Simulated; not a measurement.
This script for a single point in a Gaussian basis of CH4AlBF2Si, SMILES FC1[BH][Al]([F])[SiH2]1 with the program's Python interface holds a mistake.

`energy_ch4albf2si.py`
```python
# -*- coding: utf-8 -*-
"""Single point of CH4AlBF2Si in a Gaussian basis."""

from pathlib import Path

import dft
import numpy as np

config = {
    "basis": "def2-SVP",
    "functional": "b3lyp",
}


def main():
    molecule = (
        dft.Crystal.molecule()
        .atom("F", (0.7461, -0.0607, 2.0592))
        .atom("C", (-0.1496, 0.329, 1.0087))
        .atom("B", (-1.0444, -0.9521, 0.5413))
        .atom("Al", (-0.16, -0.8753, -1.4039))
        .atom("F", (-0.3516, -1.764, -2.9896))
        .atom("Si", (0.8538, 0.8934, -0.4619))
        .atom("H", (-0.7962, 1.1514, 1.337))
        .atom("H", (-1.7472, -1.6423, 1.0936))
        .atom("H", (0.4331, 2.2057, -0.9306))
        .atom("H", (2.2989, 0.6637, -0.2509))
    )

    model = (
        molecule.calculation()
        .basis(gaussian=config["basis"])
        .functional(config["functional"])
        .forces()
        .orbitals()
    )
    out = model.run(threads=1, backend="cpu", runs_dir="out")
    data = out.report

    for key in ("converged", "etot", "reference_energy_ev", "n_frozen", "n_occupied", "n_virtual"):
        print(f"{key:22s} {data[key]}")

    field = data["mean_field"]
    print("<S^2> =", round(abs(field["state"]["spin_squared"]), 4), " all-electron relativity setting:", field["relativity"])
    print("passes:", field["passes"])
    if "symmetry" in field:
        print("occupied orbitals by irrep:", field["symmetry"]["occupied"])

    symbols = [site.symbol for site in molecule.cartesian_sites]
    forces = np.array(data["forces_ev_ang"])
    print("largest force", round(float(np.linalg.norm(forces, axis=1).max()), 4), "eV/A, rms", round(float(np.sqrt((forces ** 2).mean())), 4))

    charges = data["charge_distribution"]
    dipole = np.array(charges["dipole_moment_e_ang"]) * 4.803205
    print("dipole (D): {:.3f} {:.3f} {:.3f}, length {:.3f}".format(*dipole, np.linalg.norm(dipole)))
    print("atom  Mulliken   Lowdin")
    for symbol, m, l in zip(symbols, charges["mulliken_charges_e"], charges["lowdin_charges_e"]):
        print(f"{symbol:4s} {m:9.3f} {l:8.3f}")

    lines = Path(data["orbitals_path"]).read_text().splitlines()
    field_of = lambda key: [line.split("=")[1].strip() for line in lines if line.startswith(key)]
    orbitals = [(27.211386 * float(e), s, float(n)) for e, s, n in zip(field_of("Ene="), field_of("Spin="), field_of("Occup="))]
    homo = max(e for e, _, n in orbitals if n > 0.5)
    lumo = min(e for e, _, n in orbitals if n < 0.5)
    print(f"HOMO {homo:.3f} eV, LUMO {lumo:.3f} eV, gap {lumo - homo:.3f} eV")


if __name__ == "__main__":
    main()
```

Output of `python energy_ch4albf2si.py`:
```text
converged              True
Traceback (most recent call last):
  File "energy_ch4albf2si.py", line 69, in <module>
    main()
    ~~~~^^
  File "energy_ch4albf2si.py", line 41, in main
    print(f"{key:22s} {data[key]}")
                       ~~~~^^^^^
KeyError: 'etot'
```

Find the fault and give the corrected script.

The fault: the report has no such key (the free energy stands under free_energy_ev). The change:

```diff
--- before
+++ after
@@ -39,3 +39,3 @@
 
-    for key in ("converged", "etot", "reference_energy_ev", "n_frozen", "n_occupied", "n_virtual"):
+    for key in ("converged", "free_energy_ev", "reference_energy_ev", "n_frozen", "n_occupied", "n_virtual"):
         print(f"{key:22s} {data[key]}")
```

With that change:

```console
$ python energy_ch4albf2si.py
converged              True
free_energy_ev         -21676.431954096945
reference_energy_ev    -21676.431954096945
n_frozen               0
n_occupied             [30, 30]
n_virtual              [82, 82]
<S^2> = 0.0  all-electron relativity setting: none
passes: {'evaluations': 16, 'products': 13}
occupied orbitals by irrep: [{'A': 30}, {'A': 30}]
largest force 5.1613 eV/A, rms 1.3488
dipole (D): -0.601 1.719 0.973, length 2.064
atom  Mulliken   Lowdin
F       -0.289    0.003
C        0.055   -0.049
B       -0.072   -0.142
Al       0.624    0.253
F       -0.415   -0.162
Si       0.131    0.179
H        0.055    0.032
H        0.010   -0.027
H       -0.056   -0.049
H       -0.044   -0.038
HOMO -6.541 eV, LUMO -3.709 eV, gap 2.832 eV
```

What to keep in mind:
- Total energies depend on the basis set; only differences at equal settings carry meaning.
- The geometry is a force-field or estimated start, not a minimum of this method, and the basis set is short of its limit.
- The Löwdin charges here are taken after orthogonalising the functions within each atom; they differ from plain Löwdin charges, and their signs can be unphysical.
- b3lyp holds the VWN-RPA fit, as in Gaussian; the form of ORCA and Turbomole is b3lyp5.
- Levels such as HOMO and LUMO are orbital energies: with these approximate functionals they aren't the ionisation energy and electron affinity, and their gap isn't the fundamental gap.
- Wall time of the script: 7.1 s on 1 thread of Intel(R) Xeon(R) Platinum 8259CL CPU @ 2.50GHz (Skylake/Cascade Lake), on a shared host, peak memory 0.31 GiB.

(A comment or docstring line of the script was reworded after the run, the code is as it ran; lines on the test bed's own set-up are left out of the output.)
